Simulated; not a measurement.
# AsAu: a trial structure relaxed

Aim: relax AsAu from this start, zinc blende type (F-43m, No. 216), and see where it ends.

Program: an electronic-structure code. Level of theory: DFT PBE, scalar-relativistic, plane waves, PAW. These are calculated values, not measurements.

1 further run of the same task is left out (it didn't finish).

**1. Starting point**

Symmetry: F-43m, No. 216, cubic system. Conventional cell: a = 5.596 Å, b = 5.596 Å, c = 5.596 Å, α = 90.00°, β = 90.00°, γ = 90.00°. As (site symmetry -43m) is surrounded by 4 Au at 2.42 Å. Au (site symmetry -43m) is surrounded by 4 As at 2.42 Å.

Coordinates:

```
CELL_PARAMETERS angstrom
0.00000 2.79786 2.79786
2.79786 0.00000 2.79786
2.79786 2.79786 0.00000
ATOMIC_POSITIONS crystal
As 0.00000 0.00000 0.00000
Au 0.75000 0.75000 0.75000
```

**2. Probe: one point at the start**

Contents of input.yaml:

```yaml
crystal:
  lattice:
    - [0.0, 2.7978561649, 2.7978561649]
    - [2.7978561649, 0.0, 2.7978561649]
    - [2.7978561649, 2.7978561649, 0.0]
  atoms:
    - { symbol: As, position: [0.0, 0.0, 0.0] }
    - { symbol: Au, position: [0.75, 0.75, 0.75] }
basis:
  ecutwfc: 420
kpoints:
  mp_grid: { grid: [6, 6, 6] }
hamiltonian:
  xc: pbe
scf:
  occupations: { method: gaussian, width: 0.1 }
  lower_state_search: "off"
output:
  forces: true
  stress: true
  eigenvalues: true
```

Started as:

```sh
$ dft run input.yaml --threads 1 --pin off --max-ram 2560MiB --backend cpu --events-out ev --progress --plain --runs-dir out
```

The log of the run, cut to the lines that bear on the results:

```text
[...]
SCF converged after 6 iterations
Free energy (F): -18004.802796 eV
[...]
E sigma→0 (E₀):  -18004.801056 eV
Entropy (-TS):   -0.003481 eV (-1.741 meV/atom)
Fermi energy:    12.614046 eV
[...]
--- Forces (eV/Å), atoms counted from 1 ---
  atom   1  As    -0.00000000     0.00000000     0.00000000
  atom   2  Au    -0.00000000    -0.00000000    -0.00000000
[...]
--- Stress (GPa, compression-positive) ---
       12.616573       0.000000       0.000000
       -0.000000      12.616573      -0.000000
        0.000000      -0.000000      12.616573
  P = ⅓ Tr σ = 12.6166 GPa (126.166 kbar)
--- Band table (eV; the first three rows and the last of 16) ---
  k-point 0: bands = ["-93.8262", "-45.2631", "-45.2631", "-45.2631", "-23.4167", "-23.4167", "-23.4167", "-23.4036", "-23.4036", "-0.4075", "6.1788", "6.1788", "6.1788", "7.7332", "7.7332", "14.7263", "15.6968", "15.6968", "15.6968", "19.1568", "19.1568"]
[...]
```

Wall time 0.78 s (1 thread of Intel Xeon 6975P-C (Granite Rapids), shared host); peak memory 0.33 GiB.

The probe gives pressure 12.6 GPa, largest force 0.00 eV/Å, gap on this mesh none (metal). With stress or forces this large, a rough relaxation on a coarse mesh goes ahead of the careful one.

**3. Rough relaxation on the coarse mesh**

Edit input.yaml of step 2 so:

```diff
@@ -21 +21,6 @@
   eigenvalues: true
+relax:
+  adjacent_minimum: "off"
+  f_tol: 0.04
+  max_steps: 70
+  cell: { stress_tol: 0.4 }
```

Started as:

```sh
$ dft run input.yaml --threads 1 --pin off --max-ram 2560MiB --backend cpu --events-out ev --progress --plain --runs-dir out
```

The log of the run:

```text
Warning: RAYON_NUM_THREADS=1 ignored (pool sized by the plan → 1); use --threads N
Engine: dft, x86_64-unknown-linux-gnu
Pseudopotentials: kind: paw
Pseudopotential: As, paw, valence charge 15, recommended cutoff 420 eV (normal), As.paw
Pseudopotential: Au, paw, valence charge 19, recommended cutoff 420 eV (normal), Au.paw
Functional definition: PBE
  parameter kappa = 0.804
  parameter beta = 0.06672455060314922
  exchange = pbe_x(kappa = kappa, mu = beta*pi^2/3)
  correlation = pbe_c(beta = beta)
Crystal: 2 atoms, lattice volume = 43.803 Å³
Basis set: ecut = 420 eV, 869 PW (Γ), exchange–correlation on 54×54×54 points (8 copies of the dense FFT grid, shifted against one another)
Bands: 21, of which v1, the nominal top of the filled ones, is band 17 counted from 1 (16 counted from 0)
Symmetry: 24 space group operations
Space group: F-43m (ITA 216), of the structure as read, at distance tolerance 3.5e-5 Å
k-points: 16 of 216 (time reversal used)
Non-local potential: As, projectors of the file, l = 0: 2, l = 1: 2, l = 2: 3, l = 3: 1
Non-local potential: Au, projectors of the file, l = 0: 3, l = 1: 2, l = 2: 2, l = 3: 1
PAW form: soft (Blöchl's): semilocal exchange-correlation on the pseudo side does not see the compensation charge
PAW one-centre angular grid: As, 590 points (default); XC on 64 Gauss nodes
PAW one-centre angular grid: Au, 590 points (default); XC on 64 Gauss nodes
Initial density: superposition of atomic densities (neutral atoms: chi_scale 0, normalization atom), corrected by the library's trained network
Initial wavefunctions: pseudopotential atomic-orbital guess
Functional: x = pbe(κ = 0.804, μ = 0.2195149727645171), c = pbe(β = 0.06672455060314922)
SCF iter   1: F=—  HF=-18004.800868 eV  |F-HF|=—  |Δ(HF+E_count)|=         —  Δρ=1.85e-3  dr2=1.36e-3  ethr=1.77e-3  ⟨swp⟩=5.7  Hψ=1447  notcnv=0
preconditioner: auto → none  [insulator: Δε(μ)=0.195 eV  Ē_g=10.615 eV  σ=0.100 eV  W_gap=0.70  n_scr=14 (ndim 8)  ℏωp=22.4 eV  f_vac=0.073  D(μ)=0.68/eV (n_scr^D=0)  ε∞_Penn≈5.5]
SCF iter   2: F=—  HF=-18004.802696 eV  |F-HF|=—  |Δ(HF+E_count)|=   1.83e-3  Δρ=1.06e-3  dr2=5.45e-4  ethr=4.01e-6  ⟨swp⟩=2.2  Hψ=663  notcnv=0
SCF iter   3: F=—  HF=-18004.802656 eV  |F-HF|=—  |Δ(HF+E_count)|=   3.93e-5  Δρ=4.79e-4  dr2=3.63e-5  ethr=1.60e-6  ⟨swp⟩=2.0  Hψ=432  notcnv=0
SCF iter   4: F=—  HF=-18004.802791 eV  |F-HF|=—  |Δ(HF+E_count)|=   1.35e-4  Δρ=1.29e-4  dr2=6.35e-6  ethr=1.07e-7  ⟨swp⟩=2.0  Hψ=454  notcnv=0
SCF iter   5: F=—  HF=-18004.802796 eV  |F-HF|=—  |Δ(HF+E_count)|=   5.13e-6  Δρ=4.62e-5  dr2=6.01e-7  ethr=1.87e-8  ⟨swp⟩=2.2  Hψ=489  notcnv=0
SCF iter   6: F=-18004.802796 eV  HF=-18004.802796 eV  |F-HF|=6.80e-8  |Δ(HF+E_count)|=   3.11e-9  Δρ=7.53e-6  dr2=2.60e-8  ethr=2.94e-10  ⟨swp⟩=6.0  Hψ=1491  notcnv=0
SCF 1 converged in 6 iterations: F = -18004.802796 eV  dr2 = 2.60e-8
relax step   1: F+E_penalty+E_count = -18004.80279634 eV  Δ(F+E_penalty+E_count) = +0.000e0 eV  max|allowed force component| = 8.327e-17 eV/Å  Δτ_max = 0.0000 Å  P = +12.617 GPa  Ω = 43.803 Å³  (6 SCF iters, dr2 threshold 1.00e-7 eV, accepted)
Crystal: 2 atoms, lattice volume = 49.941 Å³
Basis set: ecut = 420 eV, 941 PW (Γ), exchange–correlation on 54×54×54 points (8 copies of the dense FFT grid, shifted against one another)
Initial density: handed on by an earlier stage of this run
Initial wavefunctions: those handed on with the density
iter 1 solved again at ethr=6.21e-4 eV; its pass at ethr=3.10e-3 eV (dr2=2.11e-1 eV) is discarded
SCF iter   1: F=—  HF=-18005.054991 eV  |F-HF|=—  |Δ(HF+E_count)|=         —  Δρ=1.54e-2  dr2=2.13e-1  ethr=6.21e-4  ⟨swp⟩=1.0  Hψ=2160  notcnv=0
preconditioner: auto → LDOS  [metal: Δε(μ)=0.053 eV  Ē_g=9.890 eV  σ=0.100 eV  W_gap=0.29  n_scr=14 (ndim 8)  ℏωp=21.0 eV  f_vac=0.117  D(μ)=1.14/eV (n_scr^D=8)  β→1.0]
SCF iter   2: F=—  HF=-18005.005281 eV  |F-HF|=—  |Δ(HF+E_count)|=   4.97e-2  Δρ=6.80e-3  dr2=1.75e-2  ethr=6.21e-4  ⟨swp⟩=2.0  Hψ=507  notcnv=0
SCF iter   3: F=—  HF=-18005.001995 eV  |F-HF|=—  |Δ(HF+E_count)|=   3.29e-3  Δρ=2.96e-3  dr2=5.07e-3  ethr=5.14e-5  ⟨swp⟩=2.0  Hψ=767  notcnv=0  defer=1
SCF iter   4: F=—  HF=-18005.000708 eV  |F-HF|=—  |Δ(HF+E_count)|=   1.29e-3  Δρ=1.06e-3  dr2=7.03e-4  ethr=1.49e-5  ⟨swp⟩=3.0  Hψ=611  notcnv=0  defer=1
SCF iter   5: F=—  HF=-18005.000544 eV  |F-HF|=—  |Δ(HF+E_count)|=   1.64e-4  Δρ=2.09e-4  dr2=3.12e-5  ethr=2.07e-6  ⟨swp⟩=2.1  Hψ=426  notcnv=0  defer=1
SCF iter   6: F=—  HF=-18005.000513 eV  |F-HF|=—  |Δ(HF+E_count)|=   3.11e-5  Δρ=2.59e-5  dr2=2.33e-7  ethr=9.19e-8  ⟨swp⟩=2.1  Hψ=551  notcnv=0  defer=1
SCF iter   7: F=-18005.000513 eV  HF=-18005.000513 eV  |F-HF|=1.80e-8  |Δ(HF+E_count)|=   4.13e-8  Δρ=6.10e-6  dr2=2.34e-8  ethr=5.88e-10  ⟨swp⟩=7.6  Hψ=1637  notcnv=0
SCF 2 converged in 7 iterations: F = -18005.000513 eV  dr2 = 2.34e-8
relax step   2: F+E_penalty+E_count = -18005.00051291 eV  Δ(F+E_penalty+E_count) = -1.977e-1 eV  max|allowed force component| = 3.238e-17 eV/Å  Δτ_max = 0.0000 Å  P = -0.437 GPa  Ω = 49.941 Å³  energy of the carried Pulay correction = -1.471e-3 eV  (7 SCF iters, dr2 threshold 2.00e-7 eV, accepted)
Crystal: 2 atoms, lattice volume = 49.708 Å³
iter 1 solved again at ethr=5.02e-7 eV; its pass at ethr=3.10e-3 eV (dr2=1.71e-4 eV) is discarded
SCF iter   1: F=—  HF=-18005.001045 eV  |F-HF|=—  |Δ(HF+E_count)|=         —  Δρ=5.47e-4  dr2=2.64e-4  ethr=5.02e-7  ⟨swp⟩=2.2  Hψ=1793  notcnv=0
preconditioner: auto → LDOS  [insulator: Δε(μ)=0.295 eV  Ē_g=9.712 eV  σ=0.100 eV  W_gap=0.51  n_scr=14 (ndim 8)  ℏωp=21.1 eV  f_vac=0.104  D(μ)=1.18/eV (n_scr^D=8)  ε∞_Penn≈5.7  β→1.0]
SCF iter   2: F=—  HF=-18005.000984 eV  |F-HF|=—  |Δ(HF+E_count)|=   6.17e-5  Δρ=2.15e-4  dr2=1.69e-5  ethr=5.02e-7  ⟨swp⟩=2.0  Hψ=442  notcnv=0
SCF iter   3: F=—  HF=-18005.000972 eV  |F-HF|=—  |Δ(HF+E_count)|=   1.20e-5  Δρ=9.84e-5  dr2=5.29e-6  ethr=4.96e-8  ⟨swp⟩=2.0  Hψ=605  notcnv=0
SCF iter   4: F=—  HF=-18005.000971 eV  |F-HF|=—  |Δ(HF+E_count)|=   1.23e-6  Δρ=3.53e-5  dr2=7.80e-7  ethr=1.56e-8  ⟨swp⟩=2.5  Hψ=507  notcnv=0
SCF iter   5: F=-18005.000970 eV  HF=-18005.000970 eV  |F-HF|=3.98e-8  |Δ(HF+E_count)|=   1.71e-7  Δρ=7.60e-6  dr2=3.82e-8  ethr=5.88e-10  ⟨swp⟩=5.0  Hψ=1284  notcnv=0
SCF 3 converged in 5 iterations: F = -18005.000970 eV  dr2 = 3.82e-8
relax step   3: F+E_penalty+E_count = -18005.00097037 eV  Δ(F+E_penalty+E_count) = -4.575e-4 eV  max|allowed force component| = 4.857e-17 eV/Å  Δτ_max = 0.0000 Å  P = -0.118 GPa  Ω = 49.708 Å³  energy of the carried Pulay correction = -1.419e-3 eV  (5 SCF iters, dr2 threshold 2.00e-7 eV, accepted)
Basis set: ecut = 420 eV, 941 PW (Γ), exchange–correlation on 60×60×60 points (8 copies of the dense FFT grid, shifted against one another)
Initial wavefunctions: pseudopotential atomic-orbital guess (no wavefunctions were taken with the density)
iter 1 solved again at ethr=1.20e-7 eV; its pass at ethr=3.10e-3 eV (dr2=4.08e-5 eV) is discarded
SCF iter   1: F=—  HF=-18004.998091 eV  |F-HF|=—  |Δ(HF+E_count)|=         —  Δρ=7.22e-4  dr2=9.12e-6  ethr=1.20e-7  ⟨swp⟩=3.0  Hψ=2292  notcnv=0
preconditioner: auto → LDOS  [insulator: Δε(μ)=0.296 eV  Ē_g=9.720 eV  σ=0.100 eV  W_gap=0.52  n_scr=14 (ndim 8)  ℏωp=21.1 eV  f_vac=0.108  D(μ)=1.18/eV (n_scr^D=8)  ε∞_Penn≈5.7  β→1.0]
SCF iter   2: F=—  HF=-18005.002427 eV  |F-HF|=—  |Δ(HF+E_count)|=   4.34e-3  Δρ=3.99e-5  dr2=6.42e-7  ethr=2.68e-8  ⟨swp⟩=2.0  Hψ=608  notcnv=0
SCF iter   3: F=—  HF=-18005.002419 eV  |F-HF|=—  |Δ(HF+E_count)|=   8.56e-6  Δρ=1.67e-5  dr2=1.90e-7  ethr=1.89e-9  ⟨swp⟩=2.1  Hψ=604  notcnv=0
SCF iter   4: F=—  HF=-18005.002419 eV  |F-HF|=—  |Δ(HF+E_count)|=   6.59e-7  Δρ=6.36e-6  dr2=2.49e-8  ethr=5.60e-10  ⟨swp⟩=2.0  Hψ=537  notcnv=0
SCF iter   5: F=—  HF=-18005.002419 eV  |F-HF|=—  |Δ(HF+E_count)|=   1.08e-7  Δρ=1.89e-6  dr2=1.79e-9  ethr=7.32e-11  ⟨swp⟩=2.1  Hψ=478  notcnv=0
SCF iter   6: F=-18005.002419 eV  HF=-18005.002419 eV  |F-HF|=1.42e-10  |Δ(HF+E_count)|=   3.74e-9  Δρ=6.76e-7  dr2=1.96e-10  ethr=3.76e-12  ⟨swp⟩=4.0  Hψ=1077  notcnv=0
SCF 4 converged in 6 iterations: F = -18005.002419 eV  dr2 = 1.96e-10
relax step   4: F+E_penalty+E_count = -18005.00241932 eV  Δ(F+E_penalty+E_count) = -1.449e-3 eV  max|allowed force component| = 5.551e-17 eV/Å  Δτ_max = 0.0000 Å  P = -0.108 GPa  Ω = 49.708 Å³  stress off target by 1.08e-1 GPa  SCF on the basis re-selected at this cell (its energy is not comparable with the rows above)  (6 SCF iters)
basis re-selected at this cell: Δ(F+E_penalty+E_count) = -1.449e-3 eV, ΔP = +0.010 GPa vs the last step (what re-selecting the basis moved, of the pressure what is left beyond the Pulay correction that the steps carried, after the strain that the cell walked since its last selection, with what the two solves' SCF thresholds leave and, on support functions, any second-order correction that the steps lacked; it is no measure of the basis error at this ecutwfc). The dense FFT grid was sized anew with the basis: this SCF ran on 30×30×30 points, the steps before it on 27×27×27, so part of this shift can come from that change (see relax.cell in the input reference). This SCF's stress stands 1.08e-1 GPa from its target on what of the cell is left free (relax.cell.stress_tol is 4.00e-1 GPa) and its largest allowed force component is 5.55e-17 eV/Å (relax.f_tol is 4.00e-2 eV/Å): within both
SCF converged after 6 iterations
Free energy (F): -18005.002419 eV
Harris-Foulkes:  -18005.002419 eV  (|F-HF|=1.42e-10)
Internal energy: -18004.996521 eV  (E = F + TS)
E sigma→0 (E₀):  -18004.999470 eV
Entropy (-TS):   -0.005898 eV (-2.949 meV/atom)
Fermi energy:    10.370001 eV
--- Per-component energies (eV) ---
  E_band       = -640.692476
  E_kinetic    = 705.144968
  E_local      = -4507.496629  (includes V_loc(G=0)·N_el)
  E_nonlocal   = -597.814440
  E_hartree    = 2120.847256
  E_xc         = -306.223355
  E_vxc        = -353.097236  (∫ρ·V_xc dr)
  E_paw        = -11541.362411  (= ΣΔE_a)
  E_vpaw       = -129.125964  (= ΣTr[D̂ρ^β])
  E_aug_tail   = 0.001387  (compensation charges beyond the density's cutoff)
  E_ewald      = -3878.093297
  E_smearing   = -0.005898  (= −TS)
  E_closure    = 0.000000  (closes the sum)
  Σ components = -18005.002419   (vs F -18005.002419, Δ=0.00e0)
--- Forces (eV/Å), atoms counted from 1 ---
  atom   1  As    -0.00000000     0.00000000     0.00000000
  atom   2  Au    -0.00000000     0.00000000     0.00000000
  max |Σ_I F_I| component: 1.67e-16 eV/Å
--- Stress (GPa, compression-positive) ---
       -0.107995       0.000000       0.000000
        0.000000      -0.107995       0.000000
        0.000000      -0.000000      -0.107995
  P = ⅓ Tr σ = -0.1080 GPa (-1.080 kbar)
--- Band table (eV; the first three rows and the last of 16) ---
  k-point 0: bands = ["-95.5597", "-46.9849", "-46.9849", "-46.9849", "-25.5241", "-25.5241", "-25.5241", "-25.5156", "-25.5156", "-1.7700", "4.7402", "4.7402", "4.7402", "6.0608", "6.0608", "11.9101", "12.9369", "12.9369", "12.9369", "16.7615", "16.7615"]
  k-point 1: bands = ["-95.5597", "-46.9853", "-46.9850", "-46.9850", "-25.5244", "-25.5241", "-25.5241", "-25.5156", "-25.5156", "-1.5653", "4.6912", "4.8229", "4.8229", "6.0495", "6.0495", "10.3998", "12.4688", "12.4688", "13.3455", "16.7141", "17.2716"]
  k-point 2: bands = ["-95.5597", "-46.9862", "-46.9851", "-46.9851", "-25.5250", "-25.5241", "-25.5241", "-25.5155", "-25.5155", "-1.1137", "4.8200", "4.9602", "4.9602", "6.0914", "6.0914", "7.9899", "11.6711", "11.6711", "13.3980", "17.7889", "17.7889"]
  k-point 15: bands = ["-95.5597", "-46.9864", "-46.9858", "-46.9856", "-25.5254", "-25.5244", "-25.5240", "-25.5155", "-25.5151", "-0.5402", "4.7078", "5.4765", "5.4943", "6.0689", "6.5565", "6.9402", "8.6084", "9.3906", "15.9103", "15.9330", "19.2299"]
--- Relaxed structure (3 steps of the walk, 3 accepted, 1 SCFs on fresh bases) ---
  F+E_penalty+E_count = -18005.00241932 eV   max|allowed force component| = 5.551e-17 eV/Å   (the final SCF, on the basis selected at the relaxed cell)
  cell:  # Å, volume = 49.7083 Å³
    - [-6.929705964738002e-33, 2.9183204568665073, 2.9183204568665073]
    - [2.9183204568665073, -3.4903298425334796e-33, 2.9183204568665073]
    - [2.9183204568665073, 2.9183204568665073, -1.0012406044639835e-32]
  atoms:
    - { symbol: As, position: [1.4455542547012062e-33, -6.195232520148026e-34, -1.1472652815088925e-34] }
    - { symbol: Au, position: [0.7499999999999999, 0.7499999999999999, 0.7499999999999999] }
```

Run time: 5.5 s. Hardware: 1 thread of Intel Xeon 6975P-C (Granite Rapids), shared host; peak memory 0.36 GiB.

The steps of the relaxation:

| step | energy from step 1 (eV/cell) | largest force component (eV/Å) | pressure (GPa) | volume (Å³) |
| --- | --- | --- | --- | --- |
| 1 | 0.0000 | 0.0000 | 12.62 | 43.80 |
| 2 | -0.1977 | 0.0000 | -0.44 | 49.94 |
| 3 | -0.1982 | 0.0000 | -0.12 | 49.71 |
| 4 | -0.1996 | 0.0000 | -0.11 | 49.71 |

Step 1 is the start. Step 4 repeats the geometry before it on a plane-wave basis chosen anew for that cell, so its energy need not be comparable with the rows above.

Lengths and angles in the start's conventional setting:

|  | before | after | change |
| --- | --- | --- | --- |
| a (Å) | 5.596 | 5.837 | +4.3 % |
| b (Å) | 5.596 | 5.837 | +4.3 % |
| c (Å) | 5.596 | 5.837 | +4.3 % |
| volume (Å³/atom) | 21.90 | 24.85 | +13.5 % |
| shortest distance (Å) | 2.423 | 2.527 | +4.3 % |
| space group (0.01 Å) | F-43m | F-43m | same |

Forces and stress were held to the start's 24 operations: a distortion of lower symmetry was not tested.

**4. Full relaxation**

Contents of input.yaml:

```yaml
crystal:
  lattice:
    - [0.0, 2.9183204569, 2.9183204569]
    - [2.9183204569, 0.0, 2.9183204569]
    - [2.9183204569, 2.9183204569, 0.0]
  atoms:
    - { symbol: As, position: [0.0, 0.0, 0.0] }
    - { symbol: Au, position: [0.25, 0.25, 0.25] }
basis:
  ecutwfc: 420
kpoints:
  mp_grid: { grid: [16, 16, 16] }
hamiltonian:
  xc: pbe
scf:
  occupations: { method: gaussian, width: 0.1 }
output:
  forces: true
  stress: true
  eigenvalues: true
relax:
  adjacent_minimum: "off"
  f_tol: 0.01
  max_steps: 80
  cell: { stress_tol: 0.05 }
```

Started as:

```sh
$ dft run input.yaml --threads 1 --pin off --max-ram 2560MiB --backend cpu --events-out ev --progress --plain --runs-dir out
```

The log of the run, cut to the lines that bear on the results:

```text
Warning: RAYON_NUM_THREADS=1 ignored (pool sized by the plan → 1); use --threads N
[...]
[... 4 set-up lines as earlier in the session ...]
[...]
Crystal: 2 atoms, lattice volume = 49.708 Å³
Basis set: ecut = 420 eV, 941 PW (Γ), exchange–correlation on 60×60×60 points (8 copies of the dense FFT grid, shifted against one another)
Bands: 21, of which v1, the nominal top of the filled ones, is band 17 counted from 1 (16 counted from 0)
[... 1 set-up line as earlier in the session ...]
Space group: F-43m (ITA 216), of the structure as read, at distance tolerance 3.7e-5 Å
k-points: 145 of 4096 (time reversal used)
[...]
--- Forces (eV/Å), atoms counted from 1 ---
  atom   1  As     0.00000000    -0.00000000    -0.00000000
  atom   2  Au     0.00000000     0.00000000    -0.00000000
[...]
--- Stress (GPa, compression-positive) ---
       -0.014754       0.000000       0.000000
        0.000000      -0.014754      -0.000000
        0.000000       0.000000      -0.014754
  P = ⅓ Tr σ = -0.0148 GPa (-0.148 kbar)
--- Band table (eV; the first three rows and the last of 145) ---
[... band rows left out ...]
[...]
--- Relaxed structure (2 steps of the walk, 2 accepted, 1 SCFs on fresh bases) ---
  F+E_penalty+E_count = -18005.01044654 eV   max|allowed force component| = 3.932e-17 eV/Å   (the final SCF, on the basis selected at the relaxed cell)
  cell:  # Å, volume = 49.7766 Å³
    - [5.095372032895588e-34, 2.919656635969666, 2.919656635969666]
    - [2.919656635969666, -4.585834829606031e-33, 2.919656635969666]
    - [2.919656635969666, 2.919656635969666, -5.5030017955272367e-33]
  atoms:
    - { symbol: As, position: [8.084321844423156e-34, -8.084321844423156e-34, -9.514201898538818e-34] }
    - { symbol: Au, position: [0.25, 0.25, 0.25] }
```

Wall time 32 s (1 thread of Intel Xeon 6975P-C (Granite Rapids), shared host); peak memory 0.5 GiB.

The steps of the relaxation:

| step | energy from step 1 (eV/cell) | largest force component (eV/Å) | pressure (GPa) | volume (Å³) |
| --- | --- | --- | --- | --- |
| 1 | 0.0000 | 0.0000 | 0.09 | 49.71 |
| 2 | 0.0000 | 0.0000 | -0.01 | 49.78 |
| 3 | 0.0000 | 0.0000 | -0.01 | 49.78 |

Step 1 is the start. Step 3 repeats the geometry before it on a plane-wave basis chosen anew for that cell, so its energy need not be comparable with the rows above.

Lengths and angles in the start's conventional setting:

|  | before | after | change |
| --- | --- | --- | --- |
| a (Å) | 5.837 | 5.839 | 0.0 % |
| b (Å) | 5.837 | 5.839 | 0.0 % |
| c (Å) | 5.837 | 5.839 | 0.0 % |
| volume (Å³/atom) | 24.85 | 24.89 | +0.1 % |
| shortest distance (Å) | 2.527 | 2.528 | 0.0 % |
| space group (0.01 Å) | F-43m | F-43m | same |

The run keeps the 24 symmetry operations of the start, so it could not have lowered the symmetry.

**5. Reference for the rattle test**

Contents of input.yaml:

```yaml
crystal:
  lattice:
    - [0.0, 2.919656636, 2.919656636]
    - [5.8393132719, 2.919656636, -2.919656636]
    - [-5.8393132719, 2.919656636, -2.919656636]
  atoms:
    - { symbol: As, position: [0.0, 0.5, 0.5] }
    - { symbol: As, position: [0.5, 1.0, 0.5] }
    - { symbol: As, position: [0.5, 0.5, 0.0] }
    - { symbol: As, position: [0.0, 0.0, 0.0] }
    - { symbol: Au, position: [0.5, 0.125, 0.875] }
    - { symbol: Au, position: [0.0, 0.625, 0.875] }
    - { symbol: Au, position: [0.0, 0.125, 0.375] }
    - { symbol: Au, position: [0.5, 0.625, 0.375] }
basis:
  ecutwfc: 420
kpoints:
  mp_grid: { grid: [6, 4, 4] }
hamiltonian:
  xc: pbe
scf:
  occupations: { method: gaussian, width: 0.1 }
output:
  forces: true
  stress: true
  eigenvalues: true
```

Started as:

```sh
$ dft run input.yaml --threads 1 --pin off --max-ram 2560MiB --backend cpu --events-out ev --progress --plain --runs-dir out
```

The log of the run, cut to the lines that bear on the results:

```text
[...]
SCF converged after 7 iterations
Free energy (F): -72020.012945 eV
[...]
E sigma→0 (E₀):  -72019.996048 eV
Entropy (-TS):   -0.033795 eV (-4.224 meV/atom)
Fermi energy:    10.302552 eV
[...]
--- Forces (eV/Å), atoms counted from 1 ---
  atom   1  As     0.00309096     0.00000000     0.00000000
  atom   2  As     0.00309096     0.00000000    -0.00000000
  atom   3  As     0.00309096     0.00000000     0.00000000
  atom   4  As     0.00309096     0.00000000     0.00000000
  atom   5  Au    -0.00308834     0.00000000     0.00000000
  atom   6  Au    -0.00308834    -0.00000000     0.00000000
  atom   7  Au    -0.00308834    -0.00000000     0.00000000
  atom   8  Au    -0.00308834    -0.00000000     0.00000000
[...]
--- Stress (GPa, compression-positive) ---
       -0.135263      -0.000000      -0.000000
        0.000000      -0.010382       0.254573
       -0.000000       0.254573      -0.010382
  P = ⅓ Tr σ = -0.0520 GPa (-0.520 kbar)
--- Band table (eV; the first three rows and the last of 28) ---
[...]
```

It took 16 s on 1 thread of Intel Xeon 6975P-C (Granite Rapids), shared host; peak memory 0.63 GiB.

The cell is 4 times the relaxed one, so that distortions of longer period can show.

(Continued in part 2 of 2.)
